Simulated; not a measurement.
**Nb3Te8Mo: further runs on a relaxed guess**

This session takes a relaxed cell of Nb3Te8Mo and sets out to see whether it has a gap, which orbitals make up the states near it and how charge is shared, tighten the relaxation, compute its phonons and repeat the electronic structure at other levels of theory.

Computed with an electronic-structure code (DFT PBE, scalar-relativistic, plane waves, PAW, unless a step names another level, unless a step's input says otherwise).

### 1 The structure to begin with

It takes space group P-6m2 (No. 187, hexagonal). Conventional cell: a = 3.656 Å, b = 3.656 Å, c = 29.275 Å, α = 90.00°, β = 90.00°, γ = 120.00°. Nb (site symmetry -6m2) is surrounded by 6 Te at 2.81 Å. Nb (site symmetry 3m) has 6 Te at 2.81 Å in its first shell of neighbours. Around Te (site symmetry 3m) lie 3 Nb at 2.81 Å. Around Te (site symmetry 3m) lie 3 Mo at 2.76 Å. Mo (site symmetry -6m2) is surrounded by 6 Te at 2.76 Å.

Structure file:

```
CELL_PARAMETERS angstrom
3.65559 0.00000 0.00000
-1.82779 3.16583 0.00000
0.00000 0.00000 29.27529
ATOMIC_POSITIONS crystal
Nb 0.33333 0.66667 0.00000
Nb 0.66667 0.33333 0.25130
Nb 0.66667 0.33333 0.74870
Te 0.33333 0.66667 0.18790
Te 0.33333 0.66667 0.68537
Te 0.66667 0.33333 0.93659
Te 0.66667 0.33333 0.43947
Te 0.33333 0.66667 0.31463
Te 0.33333 0.66667 0.81210
Te 0.66667 0.33333 0.06341
Te 0.66667 0.33333 0.56053
Mo 0.33333 0.66667 0.50000
```

The cell was relaxed beforehand at this level, from a generated guess; it is a trial structure. At a tolerance of 0.05 Å it has space group P-6m2 (No. 187); it has 28.23 Å³/atom, an uncorrected energy of -0.39 eV/atom over the elements.

### 2 Bands, states and charges

Contents of input.yaml:

```yaml
crystal:
  lattice:
    - [3.6555852111, 0.0, 0.0]
    - [-1.8277926056, 3.1658296585, 0.0]
    - [0.0, 0.0, 29.2752893855]
  atoms:
    - { symbol: Nb, position: [0.3333333333, 0.6666666667, 0.0] }
    - { symbol: Nb, position: [0.6666666667, 0.3333333333, 0.2513024757] }
    - { symbol: Nb, position: [0.6666666667, 0.3333333333, 0.7486975243] }
    - { symbol: Te, position: [0.3333333333, 0.6666666667, 0.1879036186] }
    - { symbol: Te, position: [0.3333333333, 0.6666666667, 0.6853680617] }
    - { symbol: Te, position: [0.6666666667, 0.3333333333, 0.9365897013] }
    - { symbol: Te, position: [0.6666666667, 0.3333333333, 0.4394681067] }
    - { symbol: Te, position: [0.3333333333, 0.6666666667, 0.3146319383] }
    - { symbol: Te, position: [0.3333333333, 0.6666666667, 0.8120963814] }
    - { symbol: Te, position: [0.6666666667, 0.3333333333, 0.0634102987] }
    - { symbol: Te, position: [0.6666666667, 0.3333333333, 0.5605318933] }
    - { symbol: Mo, position: [0.3333333333, 0.6666666667, 0.5] }
basis:
  ecutwfc: 420
kpoints:
  mp_grid: { grid: [12, 12, 2] }
  band_path:
    path:
      - [[0.0, 0.0, 0.0], [0.5, 0.0, 0.0], [0.33333333, 0.33333333, 0.0], [0.0, 0.0, 0.0], [0.0, 0.0, 0.5], [0.5, 0.0, 0.5], [0.33333333, 0.33333333, 0.5], [0.0, 0.0, 0.5]]
      - [[0.5, 0.0, 0.5], [0.5, 0.0, 0.0]]
      - [[0.33333333, 0.33333333, 0.5], [0.33333333, 0.33333333, 0.0]]
    npoints: 10
hamiltonian:
  xc: pbe
scf:
  occupations: { method: gaussian, width: 0.1 }
  n_extra_bands: 30
output:
  forces: true
  stress: true
  eigenvalues: true
  populations: true
  dos: { projected: true, de: 0.02, nscf_kmesh: { grid: [15, 15, 3] } }
  bader: false
```

Run with:

```sh
dft run input.yaml --threads 4 --pin off --max-ram 8192MiB --backend cpu --events-out ev --progress --plain --runs-dir out
```

Standard output:

```text
Warning: RAYON_NUM_THREADS=4 ignored (pool sized by the plan → 4); use --threads N
scf.n_extra_bands = 30 over 91 filled bands (N_el = 181.0): the run solves 121 bands
Engine: dft, x86_64-unknown-linux-gnu
Pseudopotentials: kind: paw
Pseudopotential: Nb, paw, valence charge 13, recommended cutoff 420 eV (normal), Nb.paw
Pseudopotential: Te, paw, valence charge 16, recommended cutoff 420 eV (normal), Te.paw
Pseudopotential: Mo, paw, valence charge 14, recommended cutoff 420 eV (normal), Mo.paw
Functional definition: PBE
  parameter kappa = 0.804
  parameter beta = 0.06672455060314922
  exchange = pbe_x(kappa = kappa, mu = beta*pi^2/3)
  correlation = pbe_c(beta = beta)
Crystal: 12 atoms, lattice volume = 338.802 Å³
Basis set: ecut = 420 eV, 6517 PW (Γ), exchange–correlation on 50×50×400 points (8 copies of the dense FFT grid, shifted against one another)
Bands: 121, of which v1, the nominal top of the filled ones, is band 91 counted from 1 (90 counted from 0)
Symmetry: 12 space group operations
Space group: P-6m2 (ITA 187), of the structure as read, at distance tolerance 7.0e-5 Å
k-points: 38 of 288 (time reversal used)
Non-local potential: Nb, projectors of the file, l = 0: 3, l = 1: 2, l = 2: 2, l = 3: 1
Non-local potential: Te, projectors of the file, l = 0: 2, l = 1: 2, l = 2: 2, l = 3: 2
Non-local potential: Mo, projectors of the file, l = 0: 3, l = 1: 2, l = 2: 2, l = 3: 1
PAW form: soft (Blöchl's): semilocal exchange-correlation on the pseudo side does not see the compensation charge
PAW one-centre angular grid: Nb, 590 points (default); XC on 64 Gauss nodes
PAW one-centre angular grid: Te, 590 points (default); XC on 64 Gauss nodes
PAW one-centre angular grid: Mo, 590 points (default); XC on 64 Gauss nodes
Initial density: superposition of atomic densities (neutral atoms: chi_scale 0, normalization atom), corrected by the library's trained network
Initial wavefunctions: pseudopotential atomic-orbital guess
Functional: x = pbe(κ = 0.804, μ = 0.2195149727645171), c = pbe(β = 0.06672455060314922)
SCF iter   1: F=—  HF=-74457.252938 eV  |F-HF|=—  |Δ(HF+E_count)|=         —  Δρ=4.88e-3  dr2=2.18e-1  ethr=1.77e-3  ⟨swp⟩=6.0  Hψ=17856  notcnv=0  defer=308
preconditioner: auto → LDOS  [metal: Δε(μ)=0.002 eV  Ē_g=8.517 eV  σ=0.100 eV  W_gap=0.01  n_scr=100 (ndim 8)  ℏωp=16.8 eV  f_vac=0.047  D(μ)=11.00/eV (n_scr^D=100)  β→1.0]
SCF iter   2: F=—  HF=-74457.263695 eV  |F-HF|=—  |Δ(HF+E_count)|=   1.08e-2  Δρ=2.98e-3  dr2=6.80e-2  ethr=1.20e-4  ⟨swp⟩=2.1  Hψ=6356  notcnv=0  defer=492
SCF iter   3: F=—  HF=-74457.283741 eV  |F-HF|=—  |Δ(HF+E_count)|=   2.00e-2  Δρ=4.92e-3  dr2=2.51e-1  ethr=3.76e-5  ⟨swp⟩=2.0  Hψ=7411  notcnv=0  defer=492  recentre
SCF iter   4: F=—  HF=-74457.256781 eV  |F-HF|=—  |Δ(HF+E_count)|=   2.70e-2  Δρ=8.13e-4  dr2=5.95e-3  ethr=3.76e-5  ⟨swp⟩=2.0  Hψ=7352  notcnv=0  defer=477
SCF iter   5: F=—  HF=-74457.256340 eV  |F-HF|=—  |Δ(HF+E_count)|=   4.41e-4  Δρ=2.31e-4  dr2=2.39e-4  ethr=3.29e-6  ⟨swp⟩=1.7  Hψ=4835  notcnv=0  defer=477
SCF iter   6: F=—  HF=-74457.256359 eV  |F-HF|=—  |Δ(HF+E_count)|=   1.85e-5  Δρ=9.59e-5  dr2=3.66e-5  ethr=1.32e-7  ⟨swp⟩=2.0  Hψ=6982  notcnv=0  defer=477
SCF iter   7: F=—  HF=-74457.256350 eV  |F-HF|=—  |Δ(HF+E_count)|=   8.88e-6  Δρ=2.50e-5  dr2=2.18e-6  ethr=2.02e-8  ⟨swp⟩=2.0  Hψ=7040  notcnv=0  defer=477
SCF iter   8: F=—  HF=-74457.256351 eV  |F-HF|=—  |Δ(HF+E_count)|=   9.04e-7  Δρ=8.22e-6  dr2=2.15e-7  ethr=1.21e-9  ⟨swp⟩=2.0  Hψ=7005  notcnv=0  defer=477
SCF iter   9: F=-74457.256351 eV  HF=-74457.256351 eV  |F-HF|=1.70e-9  |Δ(HF+E_count)|=   2.20e-7  Δρ=2.16e-6  dr2=2.33e-8  ethr=5.52e-11  ⟨swp⟩=12.1  Hψ=23507  notcnv=0
SCF 1 converged in 9 iterations: F = -74457.256351 eV  dr2 = 2.33e-8
NSCF: frozen V_eff on 93 k-points
NSCF: frozen V_eff on 54 k-points
SCF converged after 9 iterations
Free energy (F): -74457.256351 eV
Harris-Foulkes:  -74457.256351 eV  (|F-HF|=1.70e-9)
Internal energy: -74457.199435 eV  (E = F + TS)
E sigma→0 (E₀):  -74457.227893 eV
Entropy (-TS):   -0.056917 eV (-4.743 meV/atom)
Fermi energy:    10.444250 eV
--- Per-component energies (eV) ---
  E_band       = -2532.618410
  E_kinetic    = 3064.487822
  E_local      = -15675.440215  (includes V_loc(G=0)·N_el)
  E_nonlocal   = -1976.859584
  E_hartree    = 8631.720592
  E_xc         = -1702.527800
  E_vxc        = -1698.690702  (∫ρ·V_xc dr)
  E_paw        = -49722.894570  (= ΣΔE_a)
  E_vpaw       = -3509.551514  (= ΣTr[D̂ρ^β])
  E_aug_tail   = -0.001353  (compensation charges beyond the density's cutoff)
  E_ewald      = -17075.684326
  E_smearing   = -0.056917  (= −TS)
  E_closure    = 0.000000  (closes the sum)
  Σ components = -74457.256351   (vs F -74457.256351, Δ=0.00e0)
--- Forces (eV/Å), atoms counted from 1 ---
  atom   1  Nb    -0.00000000     0.00000000     0.00000000
  atom   2  Nb     0.00000000     0.00000000     0.00021228
  atom   3  Nb     0.00000000    -0.00000000    -0.00021228
  atom   4  Te     0.00000000     0.00000000     0.00209804
  atom   5  Te    -0.00000000     0.00000000     0.00194128
  atom   6  Te    -0.00000000    -0.00000000     0.00238973
  atom   7  Te    -0.00000000    -0.00000000     0.00460941
  atom   8  Te    -0.00000000     0.00000000    -0.00194128
  atom   9  Te     0.00000000     0.00000000    -0.00209804
  atom  10  Te    -0.00000000    -0.00000000    -0.00238973
  atom  11  Te    -0.00000000    -0.00000000    -0.00460941
  atom  12  Mo     0.00000000     0.00000000     0.00000000
  max |Σ_I F_I| component: 1.16e-17 eV/Å
--- Stress (GPa, compression-positive) ---
       -0.002242       0.000000       0.000000
        0.000000      -0.002242       0.000000
        0.000000       0.000000      -0.026061
  P = ⅓ Tr σ = -0.0102 GPa (-0.102 kbar)
--- Band table (eV; the first three rows and the last of 38) ---
  k-point 0: bands = ["-50.5350", "-44.4698", "-44.4698", "-44.4696", "-26.2676", "-26.2676", "-26.2562", "-26.2562", "-26.2100", "-26.2100", "-26.1997", "-26.1997", "-26.1886", "-26.1781", "-25.8424", "-25.8424", "-25.8424", "-25.8424", "-25.8321", "-25.8321", "-25.8298", "-25.8298", "-25.8264", "-25.8264", "-25.8264", "-25.8264", "-25.7993", "-25.7993", "-25.7993", "-25.7993", "-25.7887", "-25.7887", "-25.7853", "-25.7853", "-25.7846", "-25.7846", "-25.7824", "-25.7824", "-25.7824", "-25.7824", "-25.7749", "-25.7686", "-25.7667", "-25.7667", "-24.6282", "-24.5732", "-24.5732", "-20.5294", "-20.5294", "-20.5263", "-20.5004", "-20.5004", "-20.4997", "-20.4997", "-20.4997", "-20.4997", "-2.0974", "-1.7022", "-1.6590", "-1.5636", "-1.1183", "-0.8555", "-0.7705", "-0.6540", "5.2402", "5.6384", "5.7648", "6.2706", "8.0081", "8.4184", "8.4184", "8.8729", "8.9103", "9.1963", "9.1963", "9.2052", "9.2052", "9.2122", "9.2122", "9.2170", "9.2170", "10.0446", "10.0446", "10.0481", "10.0541", "10.0541", "10.0705", "10.0705", "10.1027", "10.6547", "10.9263", "11.0628", "12.9720", "12.9720", "13.2463", "13.2463", "13.4253", "13.4253", "13.4482", "13.4482", "13.4697", "13.4697", "13.6385", "13.6385", "13.6931", "13.6931", "13.7486", "13.7486", "15.4999", "15.7998", "15.8666", "16.0560", "17.4350", "17.6710", "17.8599", "17.8834", "18.0323", "18.0753", "18.1705", "19.0229", "19.0229"]
  k-point 1: bands = ["-50.5350", "-44.4698", "-44.4698", "-44.4696", "-26.2676", "-26.2676", "-26.2562", "-26.2562", "-26.2100", "-26.2100", "-26.1997", "-26.1997", "-26.1886", "-26.1781", "-25.8424", "-25.8424", "-25.8424", "-25.8424", "-25.8321", "-25.8321", "-25.8298", "-25.8298", "-25.8264", "-25.8264", "-25.8264", "-25.8264", "-25.7993", "-25.7993", "-25.7993", "-25.7993", "-25.7887", "-25.7887", "-25.7853", "-25.7853", "-25.7846", "-25.7845", "-25.7824", "-25.7824", "-25.7824", "-25.7824", "-25.7749", "-25.7686", "-25.7667", "-25.7667", "-24.6282", "-24.5732", "-24.5732", "-20.5294", "-20.5294", "-20.5263", "-20.5004", "-20.5004", "-20.4997", "-20.4997", "-20.4997", "-20.4997", "-2.0973", "-1.7119", "-1.6364", "-1.5786", "-1.1098", "-0.8806", "-0.7418", "-0.6641", "5.2693", "5.4986", "5.9994", "6.1295", "8.2827", "8.3005", "8.4184", "8.4184", "9.1959", "9.1959", "9.2080", "9.2080", "9.2089", "9.2089", "9.2178", "9.2178", "9.4968", "9.5832", "10.0446", "10.0446", "10.0542", "10.0542", "10.0704", "10.0704", "10.3134", "10.6510", "10.9054", "11.0701", "12.9720", "12.9720", "13.2463", "13.2463", "13.4272", "13.4272", "13.4426", "13.4426", "13.4743", "13.4743", "13.6346", "13.6346", "13.6978", "13.6978", "13.7469", "13.7469", "15.5720", "15.6525", "15.9612", "16.0348", "17.4909", "17.6107", "17.7354", "17.8319", "18.0460", "18.1173", "18.6461", "18.6728", "19.0241"]
  k-point 2: bands = ["-50.5347", "-44.4691", "-44.4691", "-44.4690", "-26.2668", "-26.2665", "-26.2571", "-26.2553", "-26.2105", "-26.2101", "-26.2010", "-26.1998", "-26.1882", "-26.1776", "-25.8424", "-25.8424", "-25.8415", "-25.8415", "-25.8319", "-25.8312", "-25.8300", "-25.8289", "-25.8265", "-25.8265", "-25.8256", "-25.8256", "-25.7996", "-25.7996", "-25.7994", "-25.7994", "-25.7889", "-25.7888", "-25.7859", "-25.7854", "-25.7842", "-25.7841", "-25.7828", "-25.7827", "-25.7825", "-25.7825", "-25.7744", "-25.7681", "-25.7663", "-25.7662", "-24.6249", "-24.5798", "-24.5744", "-20.5266", "-20.5266", "-20.5235", "-20.5101", "-20.5094", "-20.5094", "-20.5025", "-20.5018", "-20.5018", "-2.0141", "-1.6176", "-1.5751", "-1.4798", "-1.0609", "-0.7990", "-0.7151", "-0.6014", "5.3366", "5.7336", "5.8600", "6.3669", "7.9508", "8.2195", "8.4869", "8.6966", "8.7896", "8.9526", "8.9592", "8.9716", "9.0832", "9.2150", "9.2718", "9.2767", "9.2872", "9.6940", "9.8996", "9.9112", "9.9168", "9.9297", "9.9827", "10.0876", "10.3408", "10.6104", "10.8666", "10.9687", "12.6668", "12.8691", "13.0569", "13.0661", "13.1907", "13.1957", "13.2062", "13.2814", "13.3284", "13.3436", "13.4569", "13.4931", "13.5575", "13.5593", "13.6257", "13.6258", "15.9707", "16.2398", "16.3133", "16.4765", "17.4638", "17.9219", "17.9776", "18.1618", "18.3845", "18.4415", "18.7070", "18.7700", "19.0778"]
  k-point 37: bands = ["-50.5292", "-44.4589", "-44.4589", "-44.4588", "-26.2691", "-26.2541", "-26.2486", "-26.2482", "-26.2251", "-26.2134", "-26.2042", "-26.2032", "-26.1841", "-26.1700", "-25.8367", "-25.8367", "-25.8340", "-25.8340", "-25.8276", "-25.8232", "-25.8222", "-25.8220", "-25.8201", "-25.8201", "-25.8182", "-25.8182", "-25.8043", "-25.8043", "-25.8019", "-25.8019", "-25.7947", "-25.7913", "-25.7887", "-25.7884", "-25.7867", "-25.7867", "-25.7854", "-25.7854", "-25.7776", "-25.7776", "-25.7682", "-25.7607", "-25.7593", "-25.7593", "-24.6561", "-24.6192", "-24.5731", "-20.6112", "-20.6107", "-20.6106", "-20.5855", "-20.5848", "-20.5848", "-20.4819", "-20.4819", "-20.4789", "-0.1981", "0.1474", "0.2779", "0.2779", "0.2873", "0.4558", "0.4558", "0.4629", "5.9854", "6.0870", "6.3817", "6.4460", "6.4872", "6.5132", "6.5251", "6.5350", "6.6555", "6.9829", "7.0708", "7.1376", "7.2335", "7.3697", "7.5590", "7.5590", "7.8605", "7.8757", "7.9804", "7.9808", "8.7082", "8.9839", "8.9946", "9.0092", "10.1605", "10.8699", "10.9343", "10.9924", "11.0416", "12.1359", "12.1732", "12.1748", "12.1802", "12.4832", "12.5795", "12.9570", "13.1297", "13.4047", "13.4123", "13.4159", "13.8524", "14.5734", "14.6009", "14.6067", "14.9851", "15.2965", "15.8350", "15.9609", "15.9726", "16.0031", "16.0284", "16.1625", "18.0100", "18.0440", "18.0751", "18.1053", "18.6162"]
--- Löwdin populations: 12 sites ---
  site symbol       q [e]
     0     Nb     12.9424
     1     Nb     12.9436
     2     Nb     12.9436
     3     Te     15.9387
     4     Te     15.9513
     5     Te     15.9384
     6     Te     15.8893
     7     Te     15.9513
     8     Te     15.9387
     9     Te     15.9384
    10     Te     15.8893
    11     Mo     14.0069
  spilling = 0.004023 (of n_electrons = 181.000000)
```

Run time: 4.8 min. Hardware: 4 threads of Intel Xeon at 2.50GHz (Skylake/Cascade Lake), shared host; peak memory 2.9 GiB.

Per atom:

| atom | Löwdin electrons |
| --- | --- |
| Nb1 | 12.94 |
| Nb2 | 12.94 |
| Nb3 | 12.94 |
| Te4 | 15.94 |
| Te5 | 15.95 |
| Te6 | 15.94 |
| Te7 | 15.89 |
| Te8 | 15.95 |
| Te9 | 15.94 |
| Te10 | 15.94 |
| Te11 | 15.89 |
| Mo12 | 14.01 |

The Löwdin counts miss 0.73 of the 181 electrons, which the atomic orbitals do not span, so they are no charges.

From bands.tsv, the levels nearest the Fermi level at the path's corners, in eV from the Fermi level:

```
point  band 86  band 87  band 88  band 89  band 90  band 91  band 92  band 93
    Γ    -0.39    -0.37    -0.37    -0.34     0.21     0.48     0.62     2.53
    M    -0.81    -0.41    -0.36    -0.34    -0.33    -0.28    -0.20     0.96
    K    -1.50    -1.43    -1.42    -0.28     0.43     0.48     0.56     0.60
    Γ    -0.39    -0.37    -0.37    -0.34     0.21     0.48     0.62     2.53
    A    -0.39    -0.37    -0.37    -0.13     0.21     0.46     0.63     2.53
    L    -0.81    -0.41    -0.37    -0.35    -0.32    -0.28    -0.21     0.96
    H    -1.46    -1.45    -1.44    -0.28     0.43     0.49     0.55     0.60
    A    -0.39    -0.37    -0.37    -0.13     0.21     0.46     0.63     2.53
    L    -0.81    -0.41    -0.37    -0.35    -0.32    -0.28    -0.21     0.96
    M    -0.81    -0.41    -0.36    -0.34    -0.33    -0.28    -0.20     0.96
    H    -1.46    -1.45    -1.44    -0.28     0.43     0.49     0.55     0.60
    K    -1.50    -1.43    -1.42    -0.28     0.43     0.48     0.56     0.60
```

States per cell in windows of 1 eV, from dos.tsv and pdos.tsv (zero at the Fermi level):

| from | to | total | Nb 4d | Te 5p | Mo 4d |
| --- | --- | --- | --- | --- | --- |
| -8 | -7 | 0.00 | 0.00 | 0.00 | 0.00 |
| -7 | -6 | 0.00 | 0.00 | 0.00 | 0.00 |
| -6 | -5 | 0.39 | 0.01 | 0.28 | 0.05 |
| -5 | -4 | 7.66 | 0.99 | 5.29 | 0.59 |
| -4 | -3 | 9.85 | 1.66 | 6.63 | 0.66 |
| -3 | -2 | 10.86 | 2.22 | 6.79 | 1.15 |
| -2 | -1 | 13.49 | 3.49 | 8.08 | 1.34 |
| -1 | 0 | 10.83 | 3.90 | 5.09 | 1.40 |
| 0 | 1 | 3.39 | 2.04 | 0.79 | 0.41 |
| 1 | 2 | 6.68 | 1.90 | 1.92 | 2.39 |
| 2 | 3 | 15.35 | 8.21 | 5.18 | 0.84 |
| 3 | 4 | 8.08 | 2.87 | 3.73 | 0.60 |
| 4 | 5 | 3.76 | 0.76 | 0.90 | 0.04 |
| 5 | 6 | 3.73 | 0.12 | 0.43 | 0.02 |

A further 128 or so states lie below the table's range.

[end of part 1 of 3]
